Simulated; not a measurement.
# Si64C defect cell: relaxing the atoms and nudged elastic band

Aim: for Si64C defect cell, 3 runs in a chain (relaxing the atoms and nudged elastic band).

Method: DFT PBE, scalar-relativistic, plane waves, PAW.

## Step 1: Starting point

The structure is orthorhombic, space group Cmm2 (No. 35). Conventional cell: a = 15.361 Å, b = 15.361 Å, c = 10.862 Å, α = 90.00°, β = 90.00°, γ = 90.00°. Si (site symmetry mm2) is surrounded by 4 Si at 2.35 Å. Si (site symmetry 2) is surrounded by 4 Si at 2.35 Å. Around Si (site symmetry 1) lie 4 Si at 2.35 Å. Only part of the 27 independent sites is listed.

Structure file:

```
CELL_PARAMETERS angstrom
10.86200 0.00000 0.00000
0.00000 10.86200 0.00000
0.00000 0.00000 10.86200
ATOMIC_POSITIONS crystal
Si 0.00000 0.00000 0.00000
Si 0.00000 0.00000 0.50000
Si 0.00000 0.50000 0.00000
Si 0.00000 0.50000 0.50000
Si 0.50000 0.00000 0.00000
Si 0.50000 0.00000 0.50000
Si 0.50000 0.50000 0.00000
Si 0.50000 0.50000 0.43095
Si 0.00000 0.25000 0.25000
Si 0.00000 0.25000 0.75000
Si 0.00000 0.75000 0.25000
Si 0.00000 0.75000 0.75000
Si 0.50000 0.25000 0.25000
Si 0.50000 0.25000 0.75000
Si 0.50000 0.75000 0.25000
Si 0.50000 0.75000 0.75000
Si 0.25000 0.00000 0.25000
Si 0.25000 0.00000 0.75000
Si 0.25000 0.50000 0.25000
Si 0.25000 0.50000 0.75000
Si 0.75000 0.00000 0.25000
Si 0.75000 0.00000 0.75000
Si 0.75000 0.50000 0.25000
Si 0.75000 0.50000 0.75000
Si 0.25000 0.25000 0.00000
Si 0.25000 0.25000 0.50000
Si 0.25000 0.75000 0.00000
Si 0.25000 0.75000 0.50000
Si 0.75000 0.25000 0.00000
Si 0.75000 0.25000 0.50000
Si 0.75000 0.75000 0.00000
Si 0.75000 0.75000 0.50000
Si 0.12500 0.12500 0.12500
Si 0.12500 0.12500 0.62500
Si 0.12500 0.62500 0.12500
Si 0.12500 0.62500 0.62500
Si 0.62500 0.12500 0.12500
Si 0.62500 0.12500 0.62500
Si 0.62500 0.62500 0.12500
Si 0.62500 0.62500 0.62500
Si 0.12500 0.37500 0.37500
Si 0.12500 0.37500 0.87500
Si 0.12500 0.87500 0.37500
Si 0.12500 0.87500 0.87500
Si 0.62500 0.37500 0.37500
Si 0.62500 0.37500 0.87500
Si 0.62500 0.87500 0.37500
Si 0.62500 0.87500 0.87500
Si 0.37500 0.12500 0.37500
Si 0.37500 0.12500 0.87500
Si 0.37500 0.62500 0.37500
Si 0.37500 0.62500 0.87500
Si 0.87500 0.12500 0.37500
Si 0.87500 0.12500 0.87500
Si 0.87500 0.62500 0.37500
Si 0.87500 0.62500 0.87500
Si 0.37500 0.37500 0.12500
Si 0.37500 0.37500 0.62500
Si 0.37500 0.87500 0.12500
Si 0.37500 0.87500 0.62500
Si 0.87500 0.37500 0.12500
Si 0.87500 0.37500 0.62500
Si 0.87500 0.87500 0.12500
Si 0.87500 0.87500 0.62500
C 0.50000 0.50000 0.58746
```

## Step 2: Relaxing the atoms: Si64C defect cell, no spin

input.yaml

```yaml
crystal:
  lattice:
    - [10.862, 0.0, 0.0]
    - [0.0, 10.862, 0.0]
    - [0.0, 0.0, 10.862]
  atoms:
    - { symbol: Si, position: [0.0, 0.0, 0.0] }
    - { symbol: Si, position: [0.0, 0.0, 0.5] }
    - { symbol: Si, position: [0.0, 0.5, 0.0] }
    - { symbol: Si, position: [0.0, 0.5, 0.5] }
    - { symbol: Si, position: [0.5, 0.0, 0.0] }
    - { symbol: Si, position: [0.5, 0.0, 0.5] }
    - { symbol: Si, position: [0.5, 0.5, 0.0] }
    - { symbol: Si, position: [0.5, 0.5, 0.43095194] }
    - { symbol: Si, position: [0.0, 0.25, 0.25] }
    - { symbol: Si, position: [0.0, 0.25, 0.75] }
    - { symbol: Si, position: [0.0, 0.75, 0.25] }
    - { symbol: Si, position: [0.0, 0.75, 0.75] }
    - { symbol: Si, position: [0.5, 0.25, 0.25] }
    - { symbol: Si, position: [0.5, 0.25, 0.75] }
    - { symbol: Si, position: [0.5, 0.75, 0.25] }
    - { symbol: Si, position: [0.5, 0.75, 0.75] }
    - { symbol: Si, position: [0.25, 0.0, 0.25] }
    - { symbol: Si, position: [0.25, 0.0, 0.75] }
    - { symbol: Si, position: [0.25, 0.5, 0.25] }
    - { symbol: Si, position: [0.25, 0.5, 0.75] }
    - { symbol: Si, position: [0.75, 0.0, 0.25] }
    - { symbol: Si, position: [0.75, 0.0, 0.75] }
    - { symbol: Si, position: [0.75, 0.5, 0.25] }
    - { symbol: Si, position: [0.75, 0.5, 0.75] }
    - { symbol: Si, position: [0.25, 0.25, 0.0] }
    - { symbol: Si, position: [0.25, 0.25, 0.5] }
    - { symbol: Si, position: [0.25, 0.75, 0.0] }
    - { symbol: Si, position: [0.25, 0.75, 0.5] }
    - { symbol: Si, position: [0.75, 0.25, 0.0] }
    - { symbol: Si, position: [0.75, 0.25, 0.5] }
    - { symbol: Si, position: [0.75, 0.75, 0.0] }
    - { symbol: Si, position: [0.75, 0.75, 0.5] }
    - { symbol: Si, position: [0.125, 0.125, 0.125] }
    - { symbol: Si, position: [0.125, 0.125, 0.625] }
    - { symbol: Si, position: [0.125, 0.625, 0.125] }
    - { symbol: Si, position: [0.125, 0.625, 0.625] }
    - { symbol: Si, position: [0.625, 0.125, 0.125] }
    - { symbol: Si, position: [0.625, 0.125, 0.625] }
    - { symbol: Si, position: [0.625, 0.625, 0.125] }
    - { symbol: Si, position: [0.625, 0.625, 0.625] }
    - { symbol: Si, position: [0.125, 0.375, 0.375] }
    - { symbol: Si, position: [0.125, 0.375, 0.875] }
    - { symbol: Si, position: [0.125, 0.875, 0.375] }
    - { symbol: Si, position: [0.125, 0.875, 0.875] }
    - { symbol: Si, position: [0.625, 0.375, 0.375] }
    - { symbol: Si, position: [0.625, 0.375, 0.875] }
    - { symbol: Si, position: [0.625, 0.875, 0.375] }
    - { symbol: Si, position: [0.625, 0.875, 0.875] }
    - { symbol: Si, position: [0.375, 0.125, 0.375] }
    - { symbol: Si, position: [0.375, 0.125, 0.875] }
    - { symbol: Si, position: [0.375, 0.625, 0.375] }
    - { symbol: Si, position: [0.375, 0.625, 0.875] }
    - { symbol: Si, position: [0.875, 0.125, 0.375] }
    - { symbol: Si, position: [0.875, 0.125, 0.875] }
    - { symbol: Si, position: [0.875, 0.625, 0.375] }
    - { symbol: Si, position: [0.875, 0.625, 0.875] }
    - { symbol: Si, position: [0.375, 0.375, 0.125] }
    - { symbol: Si, position: [0.375, 0.375, 0.625] }
    - { symbol: Si, position: [0.375, 0.875, 0.125] }
    - { symbol: Si, position: [0.375, 0.875, 0.625] }
    - { symbol: Si, position: [0.875, 0.375, 0.125] }
    - { symbol: Si, position: [0.875, 0.375, 0.625] }
    - { symbol: Si, position: [0.875, 0.875, 0.125] }
    - { symbol: Si, position: [0.875, 0.875, 0.625] }
    - { symbol: C, position: [0.5, 0.5, 0.58746087] }
scf:
  occupations: { method: fixed }
output:
  forces: true
  stress: false
  eigenvalues: true
kpoints:
  mp_grid: { grid: [2, 2, 2], shift: [0.5, 0.5, 0.5] }
hamiltonian:
  xc: pbe
relax:
  f_tol: 0.01
  max_steps: 100
```

Launch:

```
$ dft run input.yaml --threads 8 --pin off --max-ram 18432MiB --backend cpu --events-out ev --progress --plain --runs-dir out
```

The program printed, cut to the lines that bear on the results:

```text
Warning: RAYON_NUM_THREADS=8 ignored (pool sized by the plan → 8); use --threads N
[...]
Pseudopotentials: kind: paw
Pseudopotential: Si, paw, valence charge 4, recommended cutoff 420 eV (normal), Si.paw
Pseudopotential: C, paw, valence charge 4, recommended cutoff 420 eV (normal), C.paw
Functional definition: PBE
[...]
Crystal: 65 atoms, lattice volume = 1281.532 Å³
Basis set: ecut = 420 eV, 25173 PW (Γ), exchange–correlation on 150×150×150 points (8 copies of the dense FFT grid, shifted against one another)
Bands: 195, of which v1, the nominal top of the filled ones, is band 130 counted from 1 (129 counted from 0)
Symmetry: 4 space group operations
Space group: Cmm2 (ITA 35), of the structure as read, at distance tolerance 1.1e-4 Å
[...]
    - { symbol: Si, position: [0.8783620737577936, 0.6259851821005061, 0.8762735307315893] }
    - { symbol: Si, position: [0.3744044426140295, 0.3744044426140295, 0.11958351397197174] }
    - { symbol: Si, position: [0.38652815961279424, 0.38652815961279424, 0.6458704637923882] }
    - { symbol: Si, position: [0.37287700662372814, 0.879729379422724, 0.12342670009351767] }
    - { symbol: Si, position: [0.3761234900176325, 0.8746763102452629, 0.6240362532169507] }
    - { symbol: Si, position: [0.879729379422724, 0.37287700662372814, 0.12342670009351767] }
    - { symbol: Si, position: [0.8746763102452629, 0.3761234900176325, 0.6240362532169507] }
    - { symbol: Si, position: [0.8753176341680512, 0.8753176341680512, 0.12576755386669933] }
    - { symbol: Si, position: [0.8697945805342532, 0.8697945805342532, 0.6230834596173677] }
    - { symbol: C, position: [0.5, 0.5, 0.5999673674201825] }
```

Wall time 41 s (8 threads of Intel Xeon 6975P-C (Granite Rapids), shared host); peak memory 2.6 GiB.

Relaxation path:

| step | energy from step 1 (eV/cell) | largest force component (eV/Å) |
| --- | --- | --- |
| 1 | 0.0000 | 3.4291 |
| 2 | -1.7974 | 1.0475 |
| 3 | -2.1439 | 0.3532 |
| 4 | -2.1632 | 1.2803 |
| 5 | -2.2109 | 0.0460 |
| 6 | -2.2109 | 0.0449 |
| 7 | -2.2113 | 0.0128 |
| 8 | -2.2114 | 0.0036 |

Step 1 is the start.

## Step 3: Relaxing the atoms

Edit input.yaml of step 2 so:

```diff
@@ -13,3 +13,3 @@
     - { symbol: Si, position: [0.5, 0.5, 0.0] }
-    - { symbol: Si, position: [0.5, 0.5, 0.43095194] }
+    - { symbol: Si, position: [0.5, 0.5, 0.5] }
     - { symbol: Si, position: [0.0, 0.25, 0.25] }
@@ -45,3 +45,3 @@
     - { symbol: Si, position: [0.625, 0.625, 0.125] }
-    - { symbol: Si, position: [0.625, 0.625, 0.625] }
+    - { symbol: Si, position: [0.625, 0.625, 0.69404806] }
     - { symbol: Si, position: [0.125, 0.375, 0.375] }
@@ -70,3 +70,3 @@
     - { symbol: Si, position: [0.875, 0.875, 0.625] }
-    - { symbol: C, position: [0.5, 0.5, 0.58746087] }
+    - { symbol: C, position: [0.625, 0.625, 0.53753913] }
 scf:
```

Launch:

```
$ dft run input.yaml --threads 8 --pin off --max-ram 18432MiB --backend cpu --events-out ev --progress --plain --runs-dir out
```

The program printed, cut to the lines that bear on the results:

```text
Warning: RAYON_NUM_THREADS=8 ignored (pool sized by the plan → 8); use --threads N
[...]
[... 4 set-up lines as earlier in the session ...]
[...]
Crystal: 65 atoms, lattice volume = 1281.532 Å³
[...]
    - { symbol: Si, position: [0.3766626338627681, 0.8733373661372322, 0.6250520100358705] }
    - { symbol: Si, position: [0.8775724757926541, 0.37242752420734604, 0.12365246774256346] }
    - { symbol: Si, position: [0.8733373661372322, 0.3766626338627681, 0.6250520100358705] }
    - { symbol: Si, position: [0.8768359024261504, 0.8768359024261504, 0.12674071319158375] }
    - { symbol: Si, position: [0.8623885295861478, 0.8623885295861478, 0.6207150737715459] }
    - { symbol: C, position: [0.6250000000000001, 0.6250000000000001, 0.5250328228674886] }
```

Run time: 42 s. Hardware: 8 threads of Intel Xeon 6975P-C (Granite Rapids), shared host; peak memory 2.6 GiB.

Step by step:

| step | energy from step 1 (eV/cell) | largest force component (eV/Å) |
| --- | --- | --- |
| 1 | 0.0000 | 3.4291 |
| 2 | -1.7974 | 1.0475 |
| 3 | -2.1439 | 0.3532 |
| 4 | -2.1632 | 1.2804 |
| 5 | -2.2109 | 0.0460 |
| 6 | -2.2109 | 0.0449 |
| 7 | -2.2113 | 0.0128 |
| 8 | -2.2114 | 0.0036 |

Step 1 is the start.

(Continued in part 2 of 3.)
